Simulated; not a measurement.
**Nb2C: a trial structure relaxed**

Aim: relax Nb2C from this start, CaCl2 type (Pnnm, No. 58), and see where it ends.

Method: DFT PBE, scalar-relativistic, plane waves, PAW.

## (1) The structure to begin with

Symmetry: Pnnm, No. 58, orthorhombic system. Conventional cell: a = 5.023 Å, b = 5.176 Å, c = 3.381 Å, α = 90.00°, β = 90.00°, γ = 90.00°. Nb (site symmetry m) has 3 C at 2.18 to 2.23 Å as nearest neighbours. C (site symmetry 2/m) is surrounded by 6 Nb at 2.18 to 2.23 Å.

Structure file:

```cif
data_structure
_symmetry_space_group_name_H-M 'P 1'
_symmetry_Int_Tables_number 1
_cell_length_a 5.0230
_cell_length_b 5.1759
_cell_length_c 3.3809
_cell_angle_alpha 90.000
_cell_angle_beta 90.000
_cell_angle_gamma 90.000
_cell_volume 87.90
loop_
_atom_site_label
_atom_site_type_symbol
_atom_site_fract_x
_atom_site_fract_y
_atom_site_fract_z
_atom_site_occupancy
Nb1 Nb 0.22500 0.82500 0.50000 1
Nb2 Nb 0.72500 0.67500 0.00000 1
Nb3 Nb 0.77500 0.17500 0.50000 1
Nb4 Nb 0.27500 0.32500 0.00000 1
C1 C 0.50000 0.50000 0.50000 1
C2 C 0.00000 0.00000 0.00000 1
```

This is candidate A: CaCl2 type (Pnnm, No. 58).

## (2) A first look at the start (candidate A)

File input.yaml:

```yaml
crystal:
  lattice:
    - [5.0229958616, 0.0, 0.0]
    - [0.0, 5.1759396459, 0.0]
    - [0.0, 0.0, 3.3808625992]
  atoms:
    - { symbol: Nb, position: [0.225, 0.825, 0.5] }
    - { symbol: Nb, position: [0.725, 0.675, 0.0] }
    - { symbol: Nb, position: [0.775, 0.175, 0.5] }
    - { symbol: Nb, position: [0.275, 0.325, 0.0] }
    - { symbol: C, position: [0.5, 0.5, 0.5] }
    - { symbol: C, position: [0.0, 0.0, 0.0] }
basis:
  ecutwfc: 420
kpoints:
  mp_grid: { grid: [4, 4, 6] }
hamiltonian:
  xc: pbe
scf:
  occupations: { method: gaussian, width: 0.1 }
  lower_state_search: "off"
output:
  forces: true
  stress: true
  eigenvalues: true
```

Run with:

```sh
$ dft run input.yaml --threads 1 --pin off --max-ram 2560MiB --backend cpu --events-out ev --progress --plain --runs-dir out
```

The program printed, shortened:

```text
[...]
SCF converged after 6 iterations
Free energy (F): -18713.531122 eV
[...]
E sigma→0 (E₀):  -18713.523535 eV
Entropy (-TS):   -0.015174 eV (-2.529 meV/atom)
Fermi energy:    16.511651 eV
[...]
--- Forces (eV/Å), atoms counted from 1 ---
  atom   1  Nb     0.45324588    -0.35544704    -0.00000000
  atom   2  Nb     0.45324588     0.35544704     0.00000000
  atom   3  Nb    -0.45324588     0.35544704     0.00000000
  atom   4  Nb    -0.45324588    -0.35544704    -0.00000000
  atom   5  C      0.00000000    -0.00000000     0.00000000
  atom   6  C      0.00000000     0.00000000     0.00000000
[...]
--- Stress (GPa, compression-positive) ---
       -0.295740       0.000000       0.000000
        0.000000      -0.449709      -0.000000
        0.000000      -0.000000     -15.904823
  P = ⅓ Tr σ = -5.5501 GPa (-55.501 kbar)
--- Band table (eV; the first three rows and the last of 36) ---
[...]
```

Wall time 6.7 s (1 thread of Intel Xeon at 2.70GHz, shared host); peak memory 0.41 GiB.

Read-out: pressure -5.6 GPa, largest force 0.58 eV/Å, gap on this mesh none (metal). Stress or forces are large, so a loose relaxation on a coarse mesh comes first.

(Continued in part 2 of 4.)
